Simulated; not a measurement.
# TiOs2: a trial structure relaxed, part 2 of 3

Where does TiOs2 go from the start given, marcasite type (Pnnm, No. 58)?

DFT PBE, scalar-relativistic, plane waves, PAW.

**4. Coarse relaxation (candidate A)**

input.yaml reads:

```yaml
crystal:
  lattice:
    - [-1.3931137067, 1.91155614, 4.1762222948]
    - [1.3931137067, -1.91155614, 4.1762222948]
    - [1.3931137067, 1.91155614, -4.1762222948]
  atoms:
    - { symbol: Ti, position: [0.0, 0.0, 0.0] }
    - { symbol: Os, position: [0.6696794278, 0.6696794278, 0.0] }
    - { symbol: Os, position: [0.3303205722, 0.3303205722, 0.0] }
basis:
  ecutwfc: 420
kpoints:
  mp_grid: { grid: [8, 8, 8] }
hamiltonian:
  xc: pbe
scf:
  occupations: { method: gaussian, width: 0.1 }
  lower_state_search: "off"
output:
  forces: true
  stress: true
  eigenvalues: true
relax:
  adjacent_minimum: "off"
  f_tol: 0.04
  max_steps: 70
  cell: { stress_tol: 0.4 }
```

Command:

```bash
dft run input.yaml --threads 1 --pin off --max-ram 2560MiB --backend cpu --events-out ev --progress --plain --runs-dir out
```

Standard output:

```text
Warning: RAYON_NUM_THREADS=1 ignored (pool sized by the plan → 1); use --threads N
basis.fft_grid_basis auto: the FFT boxes are laid along the combinations [[1, 0, 1], [0, 1, 1], [0, 0, 1]] of the cell's own vectors, 3.823, 2.786 and 4.800 Å long. The dense box has 27×20×36 points. Along the cell's own vectors, as sized, it would have 36×36×36, 2.40 times as many. Of the 8 symmetry operations that the crystal satisfies within crystal.symmetry.tolerance (time reversal apart; of a slab, those that keep its plane) the dense box along the cell's own vectors carries 8, and the one as laid loses 6 of those. basis.fft_grid_basis: typed keeps the cell's own vectors: state it where this run's energies or levels are differenced outside the engine with another run's, or held beside a run that keeps those vectors.
Engine: dft, x86_64-unknown-linux-gnu
Pseudopotentials: kind: paw
Pseudopotential: Ti, paw, valence charge 12, recommended cutoff 420 eV (normal), Ti.paw
Pseudopotential: Os, paw, valence charge 16, recommended cutoff 420 eV (normal), Os.paw
Functional definition: PBE
  parameter kappa = 0.804
  parameter beta = 0.06672455060314922
  exchange = pbe_x(kappa = kappa, mu = beta*pi^2/3)
  correlation = pbe_c(beta = beta)
Crystal: 3 atoms, lattice volume = 44.485 Å³
Basis set: ecut = 420 eV, 851 PW (Γ), FFT grids on a1+a3, a2+a3, a3, exchange–correlation on 54×40×72 points (8 copies of the dense FFT grid, shifted against one another)
Bands: 27, of which v1, the nominal top of the filled ones, is band 22 counted from 1 (21 counted from 0)
Symmetry: 8 space group operations
Space group: Immm (ITA 71), of the structure as read, at distance tolerance 3.5e-5 Å
k-points: 95 of 512
Non-local potential: Ti, projectors of the file, l = 0: 3, l = 1: 2, l = 2: 3, l = 3: 1
Non-local potential: Os, projectors of the file, l = 0: 3, l = 1: 2, l = 2: 2, l = 3: 1
PAW form: soft (Blöchl's): semilocal exchange-correlation on the pseudo side does not see the compensation charge
PAW one-centre angular grid: Ti, 590 points (default); XC on 64 Gauss nodes
PAW one-centre angular grid: Os, 590 points (default); XC on 64 Gauss nodes
Initial density: superposition of atomic densities (neutral atoms: chi_scale 0, normalization atom), corrected by the library's trained network
Initial wavefunctions: pseudopotential atomic-orbital guess
Functional: x = pbe(κ = 0.804, μ = 0.2195149727645171), c = pbe(β = 0.06672455060314922)
SCF iter   1: F=—  HF=-25269.088749 eV  |F-HF|=—  |Δ(HF+E_count)|=         —  Δρ=1.00e-2  dr2=3.86e-2  ethr=1.77e-3  ⟨swp⟩=4.0  Hψ=8722  notcnv=0
preconditioner: auto → Kerker (q_TF=auto, 2.723 Å⁻¹)  [metal: Δε(μ)=0.003 eV  Ē_g=4.824 eV  σ=0.100 eV  W_gap=0.02  n_scr=10 (ndim 8)  ℏωp=24.9 eV  f_vac=0.000  D(μ)=3.38/eV (n_scr^D=38)]
SCF iter   2: F=—  HF=-25269.087641 eV  |F-HF|=—  |Δ(HF+E_count)|=   1.11e-3  Δρ=5.25e-3  dr2=9.67e-3  ethr=8.78e-5  ⟨swp⟩=1.0  Hψ=3325  notcnv=0
SCF iter   3: F=—  HF=-25269.087455 eV  |F-HF|=—  |Δ(HF+E_count)|=   1.86e-4  Δρ=6.40e-4  dr2=8.82e-5  ethr=2.20e-5  ⟨swp⟩=1.9  Hψ=2771  notcnv=0
SCF iter   4: F=—  HF=-25269.087488 eV  |F-HF|=—  |Δ(HF+E_count)|=   3.36e-5  Δρ=1.04e-4  dr2=4.58e-6  ethr=2.01e-7  ⟨swp⟩=2.0  Hψ=3436  notcnv=0
SCF iter   5: F=—  HF=-25269.087488 eV  |F-HF|=—  |Δ(HF+E_count)|=   1.71e-7  Δρ=2.18e-5  dr2=2.48e-7  ethr=1.04e-8  ⟨swp⟩=2.5  Hψ=3432  notcnv=0
SCF iter   6: F=-25269.087488 eV  HF=-25269.087488 eV  |F-HF|=6.69e-9  |Δ(HF+E_count)|=   2.65e-8  Δρ=5.29e-6  dr2=1.49e-8  ethr=2.27e-10  ⟨swp⟩=5.6  Hψ=9683  notcnv=0
SCF 1 converged in 6 iterations: F = -25269.087488 eV  dr2 = 1.49e-8
relax step   1: F+E_penalty+E_count = -25269.08748834 eV  Δ(F+E_penalty+E_count) = +0.000e0 eV  max|allowed force component| = 1.440e-1 eV/Å  Δτ_max = 0.0000 Å  P = +0.272 GPa  Ω = 44.485 Å³  (6 SCF iters, dr2 threshold 1.00e-7 eV, accepted)
Crystal: 3 atoms, lattice volume = 44.640 Å³
Basis set: ecut = 420 eV, 867 PW (Γ), FFT grids on a1+a3, a2+a3, a3, exchange–correlation on 54×40×72 points (8 copies of the dense FFT grid, shifted against one another)
Initial density: handed on by an earlier stage of this run
Initial wavefunctions: those handed on with the density
iter 1 solved again at ethr=2.26e-5 eV; its pass at ethr=3.10e-3 eV (dr2=9.92e-3 eV) is discarded
SCF iter   1: F=—  HF=-25269.094541 eV  |F-HF|=—  |Δ(HF+E_count)|=         —  Δρ=4.41e-3  dr2=1.09e-2  ethr=2.26e-5  ⟨swp⟩=1.2  Hψ=12344  notcnv=0
preconditioner: auto → Kerker (q_TF=auto, 2.722 Å⁻¹)  [metal: Δε(μ)=0.011 eV  Ē_g=4.842 eV  σ=0.100 eV  W_gap=0.06  n_scr=10 (ndim 8)  ℏωp=24.9 eV  f_vac=0.000  D(μ)=3.45/eV (n_scr^D=38)]
SCF iter   2: F=—  HF=-25269.093116 eV  |F-HF|=—  |Δ(HF+E_count)|=   1.43e-3  Δρ=2.45e-3  dr2=3.62e-3  ethr=2.26e-5  ⟨swp⟩=1.0  Hψ=2567  notcnv=0
SCF iter   3: F=—  HF=-25269.092379 eV  |F-HF|=—  |Δ(HF+E_count)|=   7.37e-4  Δρ=3.41e-4  dr2=6.24e-5  ethr=8.23e-6  ⟨swp⟩=2.2  Hψ=3305  notcnv=0
SCF iter   4: F=—  HF=-25269.092369 eV  |F-HF|=—  |Δ(HF+E_count)|=   9.39e-6  Δρ=6.34e-5  dr2=1.39e-6  ethr=1.42e-7  ⟨swp⟩=2.0  Hψ=3450  notcnv=0
iter 5 did not close the SCF: its close was put off for the readings that it lacked (scf_convergence_deferred on its scf_iter line)
SCF iter   5: F=-25269.092369 eV  HF=-25269.092369 eV  |F-HF|=4.48e-8  |Δ(HF+E_count)|=   5.72e-8  Δρ=1.44e-5  dr2=9.97e-8  ethr=3.15e-9  ⟨swp⟩=2.1  Hψ=3255  notcnv=0
SCF iter   6: F=-25269.092369 eV  HF=-25269.092369 eV  |F-HF|=2.69e-9  |Δ(HF+E_count)|=   6.26e-9  Δρ=3.73e-6  dr2=6.95e-9  ethr=2.27e-10  ⟨swp⟩=2.2  Hψ=7569  notcnv=0
SCF 2 converged in 6 iterations: F = -25269.092369 eV  dr2 = 6.95e-9
relax step   2: F+E_penalty+E_count = -25269.09236923 eV  Δ(F+E_penalty+E_count) = -4.881e-3 eV  max|allowed force component| = 2.130e-2 eV/Å  Δτ_max = 0.0122 Å  P = -0.417 GPa  Ω = 44.640 Å³  energy of the carried Pulay correction = -5.763e-5 eV  (6 SCF iters, dr2 threshold 3.00e-7 eV, accepted)
Crystal: 3 atoms, lattice volume = 44.575 Å³
Basis set: ecut = 420 eV, 859 PW (Γ), FFT grids on a1+a3, a2+a3, a3, exchange–correlation on 54×40×72 points (8 copies of the dense FFT grid, shifted against one another)
iter 1 solved again at ethr=1.65e-6 eV; its pass at ethr=3.10e-3 eV (dr2=7.27e-4 eV) is discarded
SCF iter   1: F=—  HF=-25269.093940 eV  |F-HF|=—  |Δ(HF+E_count)|=         —  Δρ=1.09e-3  dr2=6.72e-4  ethr=1.65e-6  ⟨swp⟩=1.7  Hψ=12433  notcnv=0
preconditioner: auto → Kerker (q_TF=auto, 2.722 Å⁻¹)  [metal: Δε(μ)=0.007 eV  Ē_g=4.838 eV  σ=0.100 eV  W_gap=0.04  n_scr=10 (ndim 8)  ℏωp=24.9 eV  f_vac=0.000  D(μ)=3.28/eV (n_scr^D=38)]
SCF iter   2: F=—  HF=-25269.093878 eV  |F-HF|=—  |Δ(HF+E_count)|=   6.23e-5  Δρ=5.46e-4  dr2=1.71e-4  ethr=1.53e-6  ⟨swp⟩=1.0  Hψ=2568  notcnv=0
SCF iter   3: F=—  HF=-25269.093855 eV  |F-HF|=—  |Δ(HF+E_count)|=   2.21e-5  Δρ=7.04e-5  dr2=2.21e-6  ethr=3.89e-7  ⟨swp⟩=1.9  Hψ=2733  notcnv=0
iter 4 did not close the SCF: its close was put off for the readings that it lacked (scf_convergence_deferred on its scf_iter line)
SCF iter   4: F=-25269.093855 eV  HF=-25269.093855 eV  |F-HF|=4.84e-8  |Δ(HF+E_count)|=   4.78e-7  Δρ=1.61e-5  dr2=9.88e-8  ethr=5.02e-9  ⟨swp⟩=2.1  Hψ=3217  notcnv=0
iter 5 did not close the SCF: its close was put off for the readings that it lacked (scf_convergence_deferred on its scf_iter line)
SCF iter   5: F=-25269.093855 eV  HF=-25269.093855 eV  |F-HF|=1.50e-9  |Δ(HF+E_count)|=   1.34e-8  Δρ=3.12e-6  dr2=4.18e-9  ethr=2.25e-10  ⟨swp⟩=2.0  Hψ=3703  notcnv=0
SCF iter   6: F=-25269.093855 eV  HF=-25269.093855 eV  |F-HF|=1.24e-10  |Δ(HF+E_count)|=  3.57e-10  Δρ=7.64e-7  dr2=2.89e-10  ethr=9.50e-12  ⟨swp⟩=1.1  Hψ=6680  notcnv=0
SCF 3 converged in 6 iterations: F = -25269.093855 eV  dr2 = 2.89e-10
relax step   3: F+E_penalty+E_count = -25269.09385499 eV  Δ(F+E_penalty+E_count) = -1.486e-3 eV  max|allowed force component| = 2.767e-2 eV/Å  Δτ_max = 0.0007 Å  P = -0.032 GPa  Ω = 44.575 Å³  energy of the carried Pulay correction = -3.322e-5 eV  (6 SCF iters, dr2 threshold 3.00e-7 eV, accepted)
Basis set: ecut = 420 eV, 859 PW (Γ), FFT grids on a1+a3, a2+a3, a3, exchange–correlation on 54×40×64 points (8 copies of the dense FFT grid, shifted against one another)
Initial wavefunctions: pseudopotential atomic-orbital guess (no wavefunctions were taken with the density)
iter 1 solved again at ethr=1.39e-8 eV; its pass at ethr=3.10e-3 eV (dr2=6.14e-6 eV) is discarded
SCF iter   1: F=—  HF=-25269.093882 eV  |F-HF|=—  |Δ(HF+E_count)|=         —  Δρ=1.30e-4  dr2=1.91e-7  ethr=1.39e-8  ⟨swp⟩=3.1  Hψ=15572  notcnv=0
preconditioner: auto → Kerker (q_TF=auto, 2.722 Å⁻¹)  [metal: Δε(μ)=0.005 eV  Ē_g=4.841 eV  σ=0.100 eV  W_gap=0.03  n_scr=10 (ndim 8)  ℏωp=24.9 eV  f_vac=0.000  D(μ)=3.30/eV (n_scr^D=38)]
SCF iter   2: F=—  HF=-25269.093884 eV  |F-HF|=—  |Δ(HF+E_count)|=   1.57e-6  Δρ=6.60e-5  dr2=4.88e-8  ethr=4.33e-10  ⟨swp⟩=1.2  Hψ=2596  notcnv=0
iter 3 did not close the SCF: its close was put off for the readings that it lacked (scf_convergence_deferred on its scf_iter line)
SCF iter   3: F=-25269.093888 eV  HF=-25269.093888 eV  |F-HF|=1.38e-10  |Δ(HF+E_count)|=   3.68e-6  Δρ=9.44e-7  dr2=1.58e-10  ethr=1.11e-10  ⟨swp⟩=1.0  Hψ=2565  notcnv=0
iter 4 did not close the SCF: its close was put off for the readings that it lacked (scf_convergence_deferred on its scf_iter line)
SCF iter   4: F=-25269.093888 eV  HF=-25269.093888 eV  |F-HF|=1.82e-11  |Δ(HF+E_count)|=  1.82e-10  Δρ=1.94e-7  dr2=1.11e-11  ethr=1.00e-12  ⟨swp⟩=1.8  Hψ=3161  notcnv=0
iter 5 did not close the SCF: its close was put off for the readings that it lacked (scf_convergence_deferred on its scf_iter line)
SCF iter   5: F=-25269.093888 eV  HF=-25269.093888 eV  |F-HF|=1.46e-11  |Δ(HF+E_count)|=  1.82e-11  Δρ=4.09e-8  dr2=8.49e-13  ethr=1.00e-12  ⟨swp⟩=1.0  Hψ=2565  notcnv=0
iter 6 did not close the SCF: its close was put off for the readings that it lacked (scf_convergence_deferred on its scf_iter line)
SCF iter   6: F=-25269.093888 eV  HF=-25269.093888 eV  |F-HF|=1.09e-11  |Δ(HF+E_count)|=  1.46e-11  Δρ=1.14e-8  dr2=6.37e-14  ethr=1.00e-12  ⟨swp⟩=1.0  Hψ=2565  notcnv=0
SCF iter   7: F=-25269.093888 eV  HF=-25269.093888 eV  |F-HF|=1.46e-11  |Δ(HF+E_count)|=  3.64e-12  Δρ=2.65e-9  dr2=3.07e-15  ethr=1.00e-12  ⟨swp⟩=1.0  Hψ=5510  notcnv=0
SCF 4 converged in 7 iterations: F = -25269.093888 eV  dr2 = 3.07e-15
relax step   4: F+E_penalty+E_count = -25269.09388752 eV  Δ(F+E_penalty+E_count) = -3.253e-5 eV  max|allowed force component| = 2.769e-2 eV/Å  Δτ_max = 0.0000 Å  P = -0.033 GPa  Ω = 44.575 Å³  stress off target by 2.07e-1 GPa  SCF on the basis re-selected at this cell (its energy is not comparable with the rows above)  (7 SCF iters)
basis re-selected at this cell: Δ(F+E_penalty+E_count) = -3.253e-5 eV, ΔP = -0.001 GPa vs the last step (what re-selecting the basis moved, of the pressure what is left beyond the Pulay correction that the steps carried, after the strain that the cell walked since its last selection, with what the two solves' SCF thresholds leave and, on support functions, any second-order correction that the steps lacked; it is no measure of the basis error at this ecutwfc). The dense FFT grid was sized anew with the basis: this SCF ran on 27×20×32 points, the steps before it on 27×20×36, so part of this shift can come from that change (see relax.cell in the input reference). This SCF's stress stands 2.07e-1 GPa from its target on what of the cell is left free (relax.cell.stress_tol is 4.00e-1 GPa) and its largest allowed force component is 2.77e-2 eV/Å (relax.f_tol is 4.00e-2 eV/Å): within both
SCF converged after 7 iterations
Free energy (F): -25269.093888 eV
Harris-Foulkes:  -25269.093888 eV  (|F-HF|=1.46e-11)
Internal energy: -25269.077395 eV  (E = F + TS)
E sigma→0 (E₀):  -25269.085641 eV
Entropy (-TS):   -0.016493 eV (-5.498 meV/atom)
Fermi energy:    21.262671 eV
--- Per-component energies (eV) ---
  E_band       = -328.876928
  E_kinetic    = 1396.638152
  E_local      = -2492.909677  (includes V_loc(G=0)·N_el)
  E_nonlocal   = 3.136561
  E_hartree    = 1021.918519
  E_xc         = -631.174739
  E_vxc        = -690.445673  (∫ρ·V_xc dr)
  E_paw        = -19070.683025  (= ΣΔE_a)
  E_vpaw       = -589.133304  (= ΣTr[D̂ρ^β])
  E_aug_tail   = -0.000024  (compensation charges beyond the density's cutoff)
  E_ewald      = -5496.003162
  E_smearing   = -0.016493  (= −TS)
  E_closure    = 0.000000  (closes the sum)
  Σ components = -25269.093888   (vs F -25269.093888, Δ=0.00e0)
--- Forces (eV/Å), atoms counted from 1 ---
  atom   1  Ti     0.00000000     0.00000000     0.00000000
  atom   2  Os     0.00000000     0.00000000     0.02769305
  atom   3  Os     0.00000000     0.00000000    -0.02769305
  max |Σ_I F_I| component: 0.00e0 eV/Å
--- Stress (GPa, compression-positive) ---
       -0.207314       0.000000       0.000000
        0.000000      -0.011147       0.000000
        0.000000       0.000000       0.119047
  P = ⅓ Tr σ = -0.0331 GPa (-0.331 kbar)
--- Band table (eV; the first three rows and the last of 95) ---
  k-point 0: bands = ["-64.8498", "-64.7760", "-35.3628", "-24.4665", "-24.4120", "-24.1781", "-24.0720", "-23.9901", "-23.9781", "-11.6840", "-11.5896", "-11.4045", "12.1373", "15.8683", "17.2591", "17.7389", "18.2617", "18.7654", "18.9521", "19.0984", "20.8873", "20.9435", "21.0344", "21.3784", "22.8997", "22.9339", "23.5090"]
  k-point 1: bands = ["-64.8420", "-64.7778", "-35.3539", "-24.4440", "-24.4182", "-24.2384", "-24.0529", "-24.0421", "-23.9967", "-11.6806", "-11.5802", "-11.4783", "12.7751", "16.3209", "17.2487", "17.5130", "17.9762", "18.6275", "18.6298", "19.3633", "20.3574", "20.8957", "21.2451", "21.3365", "22.8224", "23.0346", "23.9098"]
  k-point 2: bands = ["-64.8234", "-64.7821", "-35.3321", "-24.4460", "-24.4380", "-24.2943", "-24.2088", "-24.0238", "-24.0092", "-11.6689", "-11.6515", "-11.5603", "14.2890", "16.8160", "16.9582", "17.3163", "17.6586", "18.4766", "19.0025", "19.2216", "19.9003", "20.9409", "21.8365", "21.8478", "22.9314", "23.1935", "23.8164"]
  k-point 94: bands = ["-64.8410", "-64.7848", "-35.3652", "-24.4877", "-24.2405", "-24.2364", "-24.1935", "-23.9683", "-23.9626", "-11.6792", "-11.6075", "-11.4025", "13.9452", "15.0672", "15.7630", "16.3065", "17.8471", "19.2271", "19.3534", "19.5602", "20.1835", "21.3276", "21.5003", "21.6198", "22.9190", "24.4233", "24.5534"]
--- Relaxed structure (3 steps of the walk, 3 accepted, 1 SCFs on fresh bases) ---
  F+E_penalty+E_count = -25269.09388752 eV   max|allowed force component| = 2.769e-2 eV/Å   (the final SCF, on the basis selected at the relaxed cell)
  cell:  # Å, volume = 44.5745 Å³
    - [-1.4045599312054402, 1.9159794626123274, 4.140909104354359]
    - [1.4045599312054402, -1.9159794626123274, 4.140909104354359]
    - [1.4045599312054402, 1.9159794626123274, -4.140909104354359]
  atoms:
    - { symbol: Ti, position: [-4.326885623543388e-21, -4.326885623542169e-21, 1.2197367180757886e-33] }
    - { symbol: Os, position: [0.6712205408688166, 0.6712205408688166, -4.671955158935442e-34] }
    - { symbol: Os, position: [0.32877945913118334, 0.32877945913118334, -3.404574623269826e-34] }
```

Run time: 12 s. Hardware: 1 thread of Intel Xeon 6975P-C (Granite Rapids), shared host; peak memory 0.46 GiB.

The steps of the relaxation:

| step | E - E(step 1) (eV/cell) | largest force component (eV/Å) | pressure (GPa) | volume (Å³) |
| --- | --- | --- | --- | --- |
| 1 | 0.0000 | 0.1440 | 0.27 | 44.49 |
| 2 | -0.0049 | 0.0213 | -0.42 | 44.64 |
| 3 | -0.0064 | 0.0277 | -0.03 | 44.57 |
| 4 | -0.0064 | 0.0277 | -0.03 | 44.57 |

Step 1 is the start. Step 4 repeats the geometry before it on a plane-wave basis chosen anew for that cell, so its energy need not be comparable with the rows above.

Lengths and angles in the start's conventional setting:

|  | before | after | change |
| --- | --- | --- | --- |
| a (Å) | 2.786 | 2.809 | +0.8 % |
| b (Å) | 3.823 | 3.832 | +0.2 % |
| c (Å) | 8.352 | 8.282 | -0.8 % |
| volume (Å³/atom) | 14.83 | 14.86 | +0.2 % |
| shortest distance (Å) | 2.719 | 2.710 | -0.3 % |
| space group (0.01 Å) | Immm | Immm | same |

The run keeps the 8 symmetry operations of the start, so it could not have lowered the symmetry.

(Part 2 of 3 ends here.)
